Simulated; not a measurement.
**triplet GaH2Cl at 6 levels**

Aim: a comparison of 6 runs (U-r2SCAN/STO-3G, U-revPBE/STO-3G, UBLYP/STO-3G, RPA@PBE/STO-3G, UBCCD(T)/STO-3G, UCCSDTQ/STO-3G) of triplet GaH2Cl. 

The results are computed with an electronic-structure code.

**1. The structure to begin with**

GaH2Cl: 4 atoms, total charge 0, spin state triplet. SMILES of the parent species: `[H][Ga]([H])[Cl]`. Geometry: a GFN2-xTB relaxation, a rough one for these elements and not checked as a minimum. That shape belongs to the parent species and isn't relaxed for this state.

Bond lengths: Ga1–Cl4 2.069 Å, Ga1–H2 1.564 Å, Ga1–H3 1.564 Å. Angles: H2–Ga1–Cl4 121.1°, H3–Ga1–Cl4 121.1°, H2–Ga1–H3 117.7°.

**2. The energy at U-r2SCAN/STO-3G (run 1)**

Contents of run.yaml:

```yaml
crystal:
  periodic: [false, false, false]
  atoms:
    - symbol: Ga
      position_ang: [0.057870, 0.096670, -0.000620]
    - symbol: H
      position_ang: [1.622030, 0.103190, 0.012100]
    - symbol: H
      position_ang: [-0.675260, 1.478330, -0.019590]
    - symbol: Cl
      position_ang: [-1.004640, -1.678190, 0.008110]
basis:
  gaussian: {orbitals: STO-3G}
magnetization: {spin_polarized: true, initial_magnetization: 2}
hamiltonian: {xc: {name: r2SCAN}}
accuracy: high
```

Run with:

```sh
$ dft run run.yaml --threads 1 --pin off --max-ram 2610MiB --events-out events.jsonl --progress --plain --runs-dir runs
```

Standard output:

```text
Warning: RAYON_NUM_THREADS=1 ignored (pool sized by the plan → 1); use --threads N
Functional definition: r2SCAN
  name "r2SCAN"
  parameter k0 = 0.174
  parameter k1 = 0.065
  parameter a1 = 4.9479
  exchange = r2scan_x(k0 = k0, k1 = k1, a1 = a1)
  correlation = r2scan_c
433 factors; integrals over basis functions are off by at most 4.9e-8 eV
mean field evaluation 1: about -63612.0528 eV, gradient 2.1e2 eV
mean field evaluation 2: about -64067.9576 eV, gradient 6.1e1 eV
mean field evaluation 4: about -63587.1451 eV, gradient 1.8e2 eV
mean field evaluation 8: about -64100.2015 eV, gradient 7.2e1 eV
mean field evaluation 16: about -64183.1812 eV, gradient 2.3e-3 eV
mean field evaluation 32: about -64183.1658 eV, gradient 8.6e-1 eV
mean field evaluation 64: about -64182.5691 eV, gradient 3.2e-2 eV
mean field -64183.18115983 eV, -2358.6884027010 hartree, gradient 4.9e-8 eV, S^2 2.005859; 9 other end points of the search recorded, 0 dependent functions left out
reference -64183.18116063 eV, -2358.6884027303 hartree; 26, 24 occupied and 3, 5 virtual orbitals, 433 factors
Total energy: -64183.18116063 eV, -2358.6884027303 hartree
```

Wall time 4.5 s (1 thread of AMD EPYC 9R45 (Zen 5), shared host); peak memory 0.25 GiB.

**3. A single-point energy at U-revPBE/STO-3G (run 2)**

Contents of job.yaml:

```yaml
crystal:
  periodic: [false, false, false]
  atoms:
    - {symbol: Ga, position_ang: [0.057870, 0.096670, -0.000620]}
    - {symbol: H, position_ang: [1.622030, 0.103190, 0.012100]}
    - {symbol: H, position_ang: [-0.675260, 1.478330, -0.019590]}
    - {symbol: Cl, position_ang: [-1.004640, -1.678190, 0.008110]}
basis:
  gaussian:
    orbitals: STO-3G
hamiltonian:
  xc: {name: revPBE}
magnetization:
  spin_polarized: true
  initial_magnetization: 2
accuracy: high
```

Run with:

```sh
$ dft run job.yaml --threads 1 --pin off --max-ram 2610MiB --events-out events.jsonl --progress --plain --runs-dir runs
```

Standard output:

```text
Warning: RAYON_NUM_THREADS=1 ignored (pool sized by the plan → 1); use --threads N
Functional definition: revPBE
  name "revPBE"
  parameter kappa = 1.245
  parameter beta = 0.06672455060314922
  exchange = pbe_x(kappa = kappa, mu = beta*pi^2/3)
  correlation = pbe_c(beta = beta)
433 factors; integrals over basis functions are off by at most 4.9e-8 eV
mean field evaluation 1: about -63577.3648 eV, gradient 1.8e2 eV
mean field evaluation 2: about -64056.2109 eV, gradient 6.0e1 eV
mean field evaluation 4: about -63585.1625 eV, gradient 1.9e2 eV
mean field evaluation 8: about -64087.6442 eV, gradient 7.4e1 eV
mean field evaluation 16: about -64174.8374 eV, gradient 2.1e-3 eV
mean field evaluation 32: about -64174.7896 eV, gradient 1.6e0 eV
mean field evaluation 64: about -64174.1626 eV, gradient 1.2e0 eV
mean field -64174.83744964 eV, -2358.3817770073 hartree, gradient 2.6e-8 eV, S^2 2.003404; 10 other end points of the search recorded, 0 dependent functions left out
reference -64174.83745196 eV, -2358.3817770923 hartree; 26, 24 occupied and 3, 5 virtual orbitals, 433 factors
Total energy: -64174.83745196 eV, -2358.3817770923 hartree
```

Wall time 1.7 s (1 thread of AMD EPYC 9R45 (Zen 5), shared host); peak memory 0.15 GiB.

Runs 3 to 5 aren't shown in full; the table further down has their settings and results.

**4. The energy at UCCSDTQ/STO-3G (run 6)**

Contents of in.yaml:

```yaml
basis:
  gaussian:
    orbitals: STO-3G
crystal:
  periodic: [false, false, false]
  atoms:
    - {symbol: Ga, position_ang: [0.057870, 0.096670, -0.000620]}
    - {symbol: H, position_ang: [1.622030, 0.103190, 0.012100]}
    - {symbol: H, position_ang: [-0.675260, 1.478330, -0.019590]}
    - {symbol: Cl, position_ang: [-1.004640, -1.678190, 0.008110]}
scf:
  omitted_lower_state_checks: [cluster_reference, increment]
accuracy: high
correlation:
  method: ccsdtq
  frozen_orbitals: {Cl: 5, Ga: 9, H: 0}
magnetization:
  spin_polarized: true
  initial_magnetization: 2
```

Run with:

```sh
$ dft run in.yaml --threads 1 --pin off --max-ram 2610MiB --events-out events.jsonl --progress --plain --runs-dir runs
```

Standard output:

```text
Warning: RAYON_NUM_THREADS=1 ignored (pool sized by the plan → 1); use --threads N
[... 16 lines left out ...]
14 core orbitals not correlated: weight in the atoms' cores, before any rotation towards them, 0.999 or more for the frozen orbitals, at most 0.001 for the correlated occupied ones
[... 57 lines left out ...]
Total energy: -64131.41391873 eV, -2356.7859916799 hartree
Checks for a lower state left out: cluster_reference, increment
```

Run time: 2 min. Hardware: 1 thread of AMD EPYC 9R45 (Zen 5), shared host; peak memory 1.2 GiB.

**5. All runs side by side**

| run | level | frozen core orbitals | energy (Eh) | ⟨S²⟩ | wall time |
| --- | --- | --- | --- | --- | --- |
| 1 | U-r2SCAN/STO-3G | – | -2358.688403 | 2.006 | 4.5 s |
| 2 | U-revPBE/STO-3G | – | -2358.381777 | 2.003 | 1.7 s |
| 3 | UBLYP/STO-3G | – | -2358.489935 | 2.002 | 1.6 s |
| 4 | RPA@PBE/STO-3G | 14 | -2356.830955 | 2.003 | 2.3 s |
| 5 | UBCCD(T)/STO-3G | 14 | -2356.785669 | 2.022 | 0.8 s |
| 6 | UCCSDTQ/STO-3G | 14 | -2356.785992 | 2.022 | 2 min |

**6. Outcome**

```
                                           quantity           value
                                run 6: total energy  -2356.78599 Eh
run 6: correlation energy (14 core orbitals frozen)       -51.4 mEh
           run 6: ⟨S²⟩ of the reference determinant           2.022
                               run 6: T1 diagnostic           0.007
```

In words: Totals of different functionals can't be ranked against each other. In runs 1, 2, 3, 4, 5, 6 the basis is minimal, so dipoles, gaps and forces are rough. All runs together took 2.2 min, the longest 2 min.
